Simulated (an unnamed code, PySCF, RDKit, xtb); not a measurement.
# C4H4BFN2: which of the isomers drawn lies lowest?

A sample of isomers of C4H4BFN2 is drawn. Aim: find which of them has the lowest free energy at 298.15 K, then its properties. The sample is small against all isomers, and the most stable one of this formula need not be in it.

The funnel: GFN2-xTB relaxations, single points with a density functional, relaxations at PBE-D3(BJ)/def2-SVP, harmonic vibrations (at GFN2-xTB), and a last energy at a higher level. All values are calculated.

## (1) Possible bonding patterns

Isomers were taken from a list of plausible structures; this is a sample, not all of them. That gives 7 candidates.

```csv
label,SMILES,spin
c106,Bc1cc(F)ncn1,singlet
c204,Bc1ccnc(F)n1,singlet
c625,Bc1nccc(F)n1,singlet
c661,Bc1ncc(F)cn1,singlet
c669,Bc1cnc(F)nc1,singlet
c809,Bc1cncnc1F,singlet
c886,Bc1ncncc1F,singlet
```

Candidates are built by distance geometry, with a force field where one applies, in up to four conformers (letters a to d).

## (2) Cheap relaxation of all starts

All 7 starts are relaxed the same way. One of them, c106a (taken from a list of positional isomers, embedded by distance geometry and UFF), in full:

start.xyz

```xyz
12
c106a
C     -0.366205     0.628744     0.311882
C     -1.319026     1.503282    -0.247850
C     -1.202098     2.871215     0.048064
C      0.731387     2.429089     1.342165
B     -0.459472    -0.916902     0.099181
F     -2.063907     3.732256    -0.456874
N     -0.169869     3.301920     0.782107
N      0.645511     1.095693     1.075651
H      0.373409    -1.650657     0.547932
H     -1.315037    -1.393623    -0.580631
H     -2.155907     1.111631    -0.786202
H      1.582202     2.843684     1.899479
```

Command:

```bash
xtb start.xyz --gfn 2 --opt
```

What it wrote, cut to the lines that bear on the results:

```text
* xtb version 6.7.1
[...]
          :  # basis functions                  36          :
[...]
          :  # electrons                        40          :
[...]
          :  Hamiltonian                  GFN2-xTB          :
[...]
          :  net charge                          0          :
          :  unpaired electrons                  0          :
[...]
   *** convergence criteria satisfied after 12 iterations ***
[...]
   *** GEOMETRY OPTIMIZATION CONVERGED AFTER 7 ITERATIONS ***
[...]
   *** convergence criteria satisfied after 3 iterations ***
[...]
         ::                     SUMMARY                     ::
         :::::::::::::::::::::::::::::::::::::::::::::::::::::
         :: total energy             -22.386775541069 Eh    ::
         :: gradient norm              0.000946641625 Eh/a0 ::
         :: HOMO-LUMO gap              1.621158005507 eV    ::
         ::.................................................::
         :: SCC energy               -22.652942543726 Eh    ::
         :: -> isotropic ES            0.042783186671 Eh    ::
         :: -> anisotropic ES          0.005375535076 Eh    ::
         :: -> anisotropic XC          0.012191949560 Eh    ::
         :: -> dispersion             -0.008632289312 Eh    ::
         :: repulsion energy           0.266167002657 Eh    ::
         :: add. restraining           0.000000000000 Eh    ::
         :: total charge              -0.000000000000 e     ::
         :::::::::::::::::::::::::::::::::::::::::::::::::::::
[...]
        20        2.0000           -0.3887908             -10.5795 (HOMO)
        21                         -0.3292143              -8.9584 (LUMO)
[...]
     #   Z          covCN         q      C6AA      α(0)
     1   6 C        2.880     0.039    27.131     8.539
     2   6 C        2.907    -0.062    29.547     8.913
     3   6 C        2.807     0.274    22.364     7.748
     4   6 C        2.919     0.151    24.730     8.155
     5   5 B        2.785     0.238    17.762     7.046
     6   9 F        0.789    -0.195    11.180     3.950
     7   7 N        1.837    -0.236    27.013     7.702
     8   7 N        1.837    -0.224    26.735     7.663
     9   1 H        0.941    -0.049     4.068     3.153
    10   1 H        0.940    -0.069     4.587     3.348
    11   1 H        0.926     0.069     2.097     2.264
    12   1 H        0.925     0.064     2.148     2.292
[...]
     #   Z sym  total        # sym  WBO       # sym  WBO       # sym  WBO
 ---------------------------------------------------------------------------
     1   6 C    3.932 --     2 C    1.409     8 N    1.364     5 B    1.011
     2   6 C    3.987 --     1 C    1.409     3 C    1.362    11 H    0.965
                             4 C    0.110
     3   6 C    3.900 --     7 N    1.421     2 C    1.362     6 F    0.984
     4   6 C    3.963 --     8 N    1.482     7 N    1.382    12 H    0.954
                             2 C    0.110
     5   5 B    3.101 --     1 C    1.011     9 H    0.989    10 H    0.986
     6   9 F    1.143 --     3 C    0.984
     7   7 N    3.069 --     3 C    1.421     4 C    1.382
     8   7 N    3.070 --     4 C    1.482     1 C    1.364
     9   1 H    0.997 --     5 B    0.989
    10   1 H    0.995 --     5 B    0.986
    11   1 H    0.995 --     2 C    0.965
[...]
molecular dipole:
                 x           y           z       tot (Debye)
 q only:        0.117      -0.893      -0.028
   full:       -0.165      -0.802      -0.208       2.146
molecular quadrupole (traceless):
[...]
          | TOTAL ENERGY              -22.386775541069 Eh   |
          | GRADIENT NORM               0.000946641625 Eh/α |
          | HOMO-LUMO GAP               1.621158005507 eV   |
           -------------------------------------------------
[...]
```

## (3) Distinct minima at GFN2-xTB

7 of the 7 relaxations converged. 7 distinct structures remain:

```csv
label,start,SMILES after,spin,energy (kcal/mol)
c669a,drawn,Bc1cnc(F)nc1,singlet,0.0
c809a,drawn,Bc1cncnc1F,singlet,1.1
c204a,drawn,Bc1ccnc(F)n1,singlet,3.6
c106a,drawn,Bc1cc(F)ncn1,singlet,5.1
c625a,drawn,Bc1nccc(F)n1,singlet,6.2
c886a,drawn,Bc1ncncc1F,singlet,8.6
c661a,drawn,Bc1ncc(F)cn1,singlet,10.5
```

## (4) Second filter: single points

A choice of the minima (the low ones first, few conformers of a pattern, up to a cap) and the lowest that fell apart get a single point at r2SCAN-D4/def2-SVP on the tight-binding geometry, and one at HF/STO-3G for comparison. The lowest singlets are also tried as triplets at the same geometry (label ending in t). The first, c669a:

input.yaml

```yaml
crystal:
  periodic: [false, false, false]
  atoms:
    - {symbol: C, position_ang: [-0.543697, 0.835888, -0.046321]}
    - {symbol: C, position_ang: [-0.554746, 0.712507, 1.351244]}
    - {symbol: C, position_ang: [-0.218034, 2.905993, 1.603856]}
    - {symbol: C, position_ang: [-0.344553, 2.150970, -0.494422]}
    - {symbol: B, position_ang: [-0.733216, -0.364602, -1.003795]}
    - {symbol: F, position_ang: [-0.059334, 3.934524, 2.423106]}
    - {symbol: "N", position_ang: [-0.393973, 1.734266, 2.174619]}
    - {symbol: "N", position_ang: [-0.182754, 3.180867, 0.318056]}
    - {symbol: H, position_ang: [-0.895605, -1.432424, -0.561586]}
    - {symbol: H, position_ang: [-0.709808, -0.188571, -2.157334]}
    - {symbol: H, position_ang: [-0.697472, -0.247581, 1.829838]}
    - {symbol: H, position_ang: [-0.312424, 2.386506, -1.550278]}
basis:
  gaussian: {orbitals: def2-SVP}
scf: {lower_state_search: "off"}
output: {orbitals: {seedname: orbitals}}
hamiltonian: {xc: {name: r2SCAN}, dispersion: d4}
```

Command:

```bash
dft run input.yaml --threads 2 --pin off --max-ram 5220MiB --events-out events.jsonl --progress --plain --runs-dir runs
```

What it wrote, cut to the lines that bear on the results:

```text
Warning: RAYON_NUM_THREADS=2 ignored (pool sized by the plan → 2); use --threads N
Functional definition: r2SCAN
  name "r2SCAN"
[...]
1510 factors; their error is unknown
[...]
mean field -10571.75644610 eV, -388.5048836002 hartree, gradient 2.0e-6 eV, S^2 0.000000; 0 other end points of the search recorded, 0 dependent functions left out
reference -10571.75645499 eV, -388.5048839269 hartree; 28, 28 occupied and 104, 104 virtual orbitals, 1510 factors
Total energy: -10571.83785488 eV, -388.5078753180 hartree
Checks for a lower state left out: stability, starts, cluster_reference, orbital_swaps, neighbouring_geometries, increment
```

Run time: 2.5 s. Hardware: 2 threads of Intel Xeon at 2.70GHz, shared host; peak memory 0.17 GiB.

Relative energies in kcal/mol, each column from its lowest structure that stays in one piece:

```csv
label,SMILES,spin,GFN2-xTB,HF/STO-3G,r2SCAN-D4/def2-SVP
c669a,Bc1cnc(F)nc1,singlet,0.0,0.0,0.0
c809a,Bc1cncnc1F,singlet,1.1,0.9,1.8
c204a,Bc1ccnc(F)n1,singlet,3.6,4.9,7.1
c106a,Bc1cc(F)ncn1,singlet,5.1,6.2,8.8
c625a,Bc1nccc(F)n1,singlet,6.2,6.8,10.4
c886a,Bc1ncncc1F,singlet,8.6,9.5,16.5
c661a,Bc1ncc(F)cn1,singlet,10.5,10.5,18.8
c204at,Bc1ccnc(F)n1,triplet,–,–,63.7
c809at,Bc1cncnc1F,triplet,–,–,77.7
c669at,Bc1cnc(F)nc1,triplet,–,–,79.3
```

## (5) Relaxing the best candidates

6 candidates are relaxed at PBE-D3(BJ)/def2-SVP (chosen among the lowest in one piece). The first, c669a:

Changes to input.yaml since step 4:

```diff
@@ -10,3 +10,3 @@
     - {symbol: "N", position_ang: [-0.393973, 1.734266, 2.174619]}
-    - {symbol: "N", position_ang: [-0.182754, 3.180867, 0.318056]}
+    - {symbol: N, position_ang: [-0.182754, 3.180867, 0.318056]}
     - {symbol: H, position_ang: [-0.895605, -1.432424, -0.561586]}
@@ -17,4 +17,4 @@
   gaussian: {orbitals: def2-SVP}
+hamiltonian: {xc: {name: PBE}, dispersion: d3bj}
 scf: {lower_state_search: "off"}
-output: {orbitals: {seedname: orbitals}}
-hamiltonian: {xc: {name: r2SCAN}, dispersion: d4}
+relax: {f_tol: 0.006}
```

Command:

```bash
dft run input.yaml --threads 2 --pin off --max-ram 5220MiB --events-out events.jsonl --progress --plain --runs-dir runs
```

What it wrote, cut to the lines that bear on the results:

```text
Warning: RAYON_NUM_THREADS=2 ignored (pool sized by the plan → 2); use --threads N
[...]
Functional definition: PBE
  name "PBE"
[...]
1510 factors; their error is unknown
[...]
mean field -10565.19031763 eV, -388.2635828298 hartree, gradient 5.8e-6 eV, S^2 0.000000; 0 other end points of the search recorded, 0 dependent functions left out
[...]
reference -10565.19035018 eV, -388.2635840260 hartree; 28, 28 occupied and 104, 104 virtual orbitals, 1510 factors
relax step   1: F+E_penalty+E_count = -10565.50226932 eV  Δ(F+E_penalty+E_count) = +0.000e0 eV  max|allowed force component| = 1.218e0 eV/Å  Δτ_max = 0.0000 Å  (20 SCF iters, accepted)
[...]
relax step   5: F+E_penalty+E_count = -10565.63029295 eV  Δ(F+E_penalty+E_count) = -4.864e-4 eV  max|allowed force component| = 1.847e-2 eV/Å  Δτ_max = 0.0058 Å  (23 SCF iters, accepted)
[...]
Atom 3 at    -0.342023     2.166215    -0.502699 Å, force    -0.000447     0.000048     0.001735 eV/Å
Atom 4 at    -0.731078    -0.358415    -0.998803 Å, force    -0.000187    -0.000311    -0.000258 eV/Å
Atom 5 at    -0.055263     3.947901     2.434300 Å, force    -0.000033    -0.000642    -0.000511 eV/Å
Atom 6 at    -0.394014     1.738213     2.206576 Å, force     0.000420     0.000083    -0.000141 eV/Å
Atom 7 at    -0.177970     3.212765     0.314430 Å, force     0.000370    -0.000142     0.000147 eV/Å
Atom 8 at    -0.899953    -1.474872    -0.547192 Å, force     0.000188    -0.000069     0.000013 eV/Å
Atom 9 at    -0.710657    -0.185022    -2.202327 Å, force     0.000091    -0.000026    -0.000007 eV/Å
Atom 10 at    -0.704914    -0.283719     1.832689 Å, force    -0.000203    -0.000587     0.000347 eV/Å
Atom 11 at    -0.314501     2.380983    -1.586664 Å, force    -0.000040     0.000192    -0.000626 eV/Å
Dipole moment:    -0.043108    -0.275242    -0.219415 e Å
Checks for a lower state left out: stability, starts, cluster_reference, orbital_swaps, neighbouring_geometries, increment
```

It took 14 s on 2 threads of Intel Xeon at 2.70GHz, shared host; peak memory 0.18 GiB.

Energy change by step (eV): 0.0000, -0.1140, -0.1275, -0.1275, -0.1280, -0.1280.

After the run. Bond lengths: C1–C2 1.420 Å, C1–C4 1.420 Å, C1–B5 1.541 Å, C3–F6 1.326 Å, C2–N7 1.338 Å, C3–N7 1.333 Å, C3–N8 1.333 Å, C4–N8 1.338 Å, B5–H9 1.216 Å, B5–H10 1.216 Å, C2–H11 1.105 Å, C4–H12 1.105 Å. Some angles: C1–C2–N7 123.6°, C2–C1–C4 114.0°, C2–C1–B5 123.0°, C4–C1–B5 123.0°, C1–C4–N8 123.6°, F6–C3–N7 115.4°, F6–C3–N8 115.4°, N7–C3–N8 129.2°, C2–N7–C3 114.8°, C3–N8–C4 114.8°.

## (6) Ranking at PBE-D3(BJ)/def2-SVP

```csv
label,spin,r2SCAN-D4/def2-SVP (kcal/mol),"PBE-D3(BJ)/def2-SVP, relaxed (kcal/mol)",time
c669a,singlet,0.0,0.0,14 s
c809a,singlet,1.8,1.6,17 s
c204a,singlet,7.1,6.9,14 s
c106a,singlet,8.8,8.2,18 s
c625a,singlet,10.4,9.8,18 s
c886a,singlet,16.5,15.2,25 s
```

c669a: Bond lengths: C1–C2 1.420 Å, C1–C4 1.420 Å, C1–B5 1.541 Å, C3–F6 1.326 Å, C2–N7 1.338 Å, C3–N7 1.333 Å, C3–N8 1.333 Å, C4–N8 1.338 Å, B5–H9 1.216 Å, B5–H10 1.216 Å, C2–H11 1.105 Å, C4–H12 1.105 Å. Some angles: C1–C2–N7 123.6°, C2–C1–C4 114.0°, C2–C1–B5 123.0°, C4–C1–B5 123.0°, C1–C4–N8 123.6°, F6–C3–N7 115.4°, F6–C3–N8 115.4°, N7–C3–N8 129.2°, C2–N7–C3 114.8°, C3–N8–C4 114.8°.

c809a: Bond lengths: C1–C2 1.419 Å, C1–C4 1.420 Å, C1–B5 1.544 Å, C4–F6 1.330 Å, C2–N7 1.340 Å, C3–N7 1.343 Å, C3–N8 1.344 Å, C4–N8 1.322 Å, B5–H9 1.212 Å, B5–H10 1.216 Å, C2–H11 1.105 Å, C3–H12 1.105 Å. Some angles: C1–C2–N7 124.4°, C2–C1–C4 112.6°, C2–C1–B5 122.0°, C4–C1–B5 125.4°, C1–C4–F6 119.4°, C1–C4–N8 124.9°, F6–C4–N8 115.7°, C2–N7–C3 115.3°, N7–C3–N8 127.1°, C3–N8–C4 115.6°.

c204a: Bond lengths: C1–C2 1.414 Å, C2–C3 1.405 Å, C1–B5 1.567 Å, C4–F6 1.331 Å, C3–N7 1.339 Å, C4–N7 1.336 Å, C1–N8 1.365 Å, C4–N8 1.324 Å, B5–H9 1.216 Å, B5–H10 1.211 Å, C2–H11 1.099 Å, C3–H12 1.105 Å. Some angles: C1–C2–C3 117.7°, C2–C1–B5 121.8°, C2–C1–N8 119.9°, B5–C1–N8 118.3°, C2–C3–N7 121.9°, F6–C4–N7 115.0°, F6–C4–N8 115.9°, N7–C4–N8 129.1°, C3–N7–C4 115.3°, C1–N8–C4 116.1°. 

c106a: Bond lengths: C1–C2 1.411 Å, C2–C3 1.406 Å, C1–B5 1.567 Å, C3–F6 1.335 Å, C3–N7 1.318 Å, C4–N7 1.351 Å, C1–N8 1.368 Å, C4–N8 1.333 Å, B5–H9 1.211 Å, B5–H10 1.216 Å, C2–H11 1.099 Å, C4–H12 1.105 Å. Some angles: C1–C2–C3 116.4°, C2–C1–B5 121.0°, C2–C1–N8 120.4°, B5–C1–N8 118.6°, C2–C3–F6 119.5°, C2–C3–N7 123.5°, F6–C3–N7 117.0°, C3–N7–C4 115.8°, N7–C4–N8 127.0°, C1–N8–C4 116.8°.

## (7) Are they minima? Harmonic frequencies

The lowest few in one piece go on as finalists. In this search the thermal terms come from GFN2-xTB at its own nearest minimum. The first, c669a:

start.xyz

```xyz
12
c669a
C     -0.543091     0.837208    -0.045562
C     -0.555653     0.708185     1.368247
C     -0.216500     2.918901     1.613988
C     -0.342023     2.166215    -0.502699
B     -0.731078    -0.358415    -0.998803
F     -0.055263     3.947901     2.434300
N     -0.394014     1.738213     2.206576
N     -0.177970     3.212765     0.314430
H     -0.899953    -1.474872    -0.547192
H     -0.710657    -0.185022    -2.202327
H     -0.704914    -0.283719     1.832689
H     -0.314501     2.380983    -1.586664
```

Command:

```bash
xtb start.xyz --gfn 2 --ohess tight
```

What it wrote, cut to the lines that bear on the results:

```text
* xtb version 6.7.1
[...]
          :  # basis functions                  36          :
[...]
          :  # electrons                        40          :
[...]
          :  Hamiltonian                  GFN2-xTB          :
[...]
          :  net charge                          0          :
          :  unpaired electrons                  0          :
[...]
   *** convergence criteria satisfied after 13 iterations ***
[...]
   *** GEOMETRY OPTIMIZATION CONVERGED AFTER 7 ITERATIONS ***
[...]
   *** convergence criteria satisfied after 3 iterations ***
[...]
         ::                     SUMMARY                     ::
         :::::::::::::::::::::::::::::::::::::::::::::::::::::
         :: total energy             -22.394900676479 Eh    ::
         :: gradient norm              0.000319268229 Eh/a0 ::
         :: HOMO-LUMO gap              2.064833888847 eV    ::
         ::.................................................::
         :: SCC energy               -22.662869816313 Eh    ::
         :: -> isotropic ES            0.045194918433 Eh    ::
         :: -> anisotropic ES          0.005130448183 Eh    ::
         :: -> anisotropic XC          0.011633658467 Eh    ::
         :: -> dispersion             -0.008731757792 Eh    ::
         :: repulsion energy           0.267969139834 Eh    ::
         :: add. restraining           0.000000000000 Eh    ::
         :: total charge              -0.000000000000 e     ::
         :::::::::::::::::::::::::::::::::::::::::::::::::::::
[...]
        20        2.0000           -0.3951276             -10.7520 (HOMO)
        21                         -0.3192464              -8.6871 (LUMO)
[...]
molecular dipole:
                 x           y           z       tot (Debye)
 q only:       -0.145      -0.924      -0.736
   full:       -0.168      -1.077      -0.858       3.526
molecular quadrupole (traceless):
[...]
          | TOTAL ENERGY              -22.394900676479 Eh   |
          | TOTAL ENTHALPY            -22.310510263697 Eh   |
          | TOTAL FREE ENERGY         -22.349223801599 Eh   |
          | GRADIENT NORM               0.000319267581 Eh/α |
[...]
```

## (8) Thermal terms of the finalists

As xtb prints them, at 298.15 K, with its own treatment of low modes:

```csv
label,SMILES,spin,lowest mode (cm⁻¹),zero-point (kcal/mol),G − E (kcal/mol)
c669a,Bc1cnc(F)nc1,singlet,99,47.9,28.7
c809a,Bc1cncnc1F,singlet,18,47.8,27.8
c204a,Bc1ccnc(F)n1,singlet,52i,47.6,28.4
c106a,Bc1cc(F)ncn1,singlet,41i,47.5,28.3
c625a,Bc1nccc(F)n1,singlet,75i,47.4,28.2
c886a,Bc1ncncc1F,singlet,86i,47.4,28.2
```

c204a, c106a, c625a, c886a keep an imaginary mode, so the thermal terms were not taken at a true minimum.

## (9) The final energy

Single points at CCSD(T)/def2-SVP + MP2/def2-TZVPP - MP2/def2-SVP on the refined geometries decide the order.

c669a, CCSD(T)/def2-SVP:

input.yaml

```yaml
crystal:
  periodic: [false, false, false]
  atoms:
    - {symbol: C, position_ang: [-0.543091, 0.837208, -0.045562]}
    - {symbol: C, position_ang: [-0.555653, 0.708185, 1.368247]}
    - {symbol: C, position_ang: [-0.216500, 2.918901, 1.613988]}
    - {symbol: C, position_ang: [-0.342023, 2.166215, -0.502699]}
    - {symbol: B, position_ang: [-0.731078, -0.358415, -0.998803]}
    - {symbol: F, position_ang: [-0.055263, 3.947901, 2.434300]}
    - {symbol: "N", position_ang: [-0.394014, 1.738213, 2.206576]}
    - {symbol: "N", position_ang: [-0.177970, 3.212765, 0.314430]}
    - {symbol: H, position_ang: [-0.899953, -1.474872, -0.547192]}
    - {symbol: H, position_ang: [-0.710657, -0.185022, -2.202327]}
    - {symbol: H, position_ang: [-0.704914, -0.283719, 1.832689]}
    - {symbol: H, position_ang: [-0.314501, 2.380983, -1.586664]}
basis:
  gaussian: {orbitals: def2-SVP}
magnetization: {spin_polarized: false}
correlation: {method: ccsd_t, frozen_orbitals: {C: 1, B: 1, "N": 1, F: 1, H: 0}}
```

Command:

```bash
dft run input.yaml --threads 2 --pin off --max-ram 5220MiB --events-out events.jsonl --progress --plain --runs-dir runs
```

What it wrote, cut to the lines that bear on the results:

```text
Warning: RAYON_NUM_THREADS=2 ignored (pool sized by the plan → 2); use --threads N
Functional definition: HF
  name "HF"
[...]
1352 factors; integrals over basis functions are off by at most 1.5e-3 eV
[...]
mean field -10517.51397672 eV, -386.5115096176 hartree, gradient 2.5e-6 eV, S^2 0.000000; 0 other end points of the search recorded, 0 dependent functions left out
8 core orbitals not correlated: weight in the atoms' cores, before any rotation towards them, 1.000 or more for the frozen orbitals, at most 0.000 for the correlated occupied ones
reference -10517.51397672 eV, -386.5115096176 hartree; 20, 20 occupied and 104, 104 virtual orbitals, 1352 factors
second order -29.34512390 eV of doubles, -0.00000000 eV of singles
cycle   1  -29.29874363 eV  change    4.6e-2 eV  update   1.5e-1
[...]
cycle  11  -30.37035926 eV  change    4.5e-5 eV  update   2.0e-5
perturbative correction -1.23783322 eV, -0.0454895317 hartree
Total energy: -10549.12216920 eV, -387.6730892663 hartree
```

It took 39 s on 2 threads of Intel Xeon at 2.70GHz, shared host; peak memory 1 GiB.

## (10) c669a at MP2/def2-TZVPP

Changes to input.yaml since step 9:

```diff
@@ -16,4 +16,6 @@
 basis:
-  gaussian: {orbitals: def2-SVP}
-magnetization: {spin_polarized: false}
-correlation: {method: ccsd_t, frozen_orbitals: {C: 1, B: 1, "N": 1, F: 1, H: 0}}
+  gaussian:
+    orbitals: def2-TZVPP
+correlation:
+  method: mp2
+  frozen_orbitals: {C: 1, B: 1, "N": 1, F: 1, H: 0}
```

Command:

```bash
dft run input.yaml --threads 2 --pin off --max-ram 5220MiB --events-out events.jsonl --progress --plain --runs-dir runs
```

What it wrote:

```text
Warning: RAYON_NUM_THREADS=2 ignored (pool sized by the plan → 2); use --threads N
Functional definition: HF
  name "HF"
  exchange = exact_x
  correlation = 0
1899 factors; integrals over basis functions are off by at most 9.8e-4 eV
mean field evaluation 1: about -10524.5796 eV, gradient 4.3e1 eV
mean field evaluation 2: about -10524.9835 eV, gradient 4.4e1 eV
mean field evaluation 4: about -10529.6263 eV, gradient 4.9e0 eV
mean field evaluation 8: about -10529.7119 eV, gradient 3.6e-1 eV
mean field -10529.71256497 eV, -386.9597994670 hartree, gradient 5.2e-6 eV, S^2 0.000000; 0 other end points of the search recorded, 0 dependent functions left out
8 core orbitals not correlated: weight in the atoms' cores, before any rotation towards them, 1.000 or more for the frozen orbitals, at most 0.000 for the correlated occupied ones
reference -10529.71256497 eV, -386.9597994670 hartree; 20, 20 occupied and 276, 276 virtual orbitals, 1899 factors
second order -36.44244216 eV of doubles, -0.00000000 eV of singles
Total energy: -10566.15500712 eV, -388.2990345147 hartree
```

It took 23 s on 2 threads of Intel Xeon at 2.70GHz, shared host; peak memory 0.99 GiB.

(Part 1 of 2 ends here.)
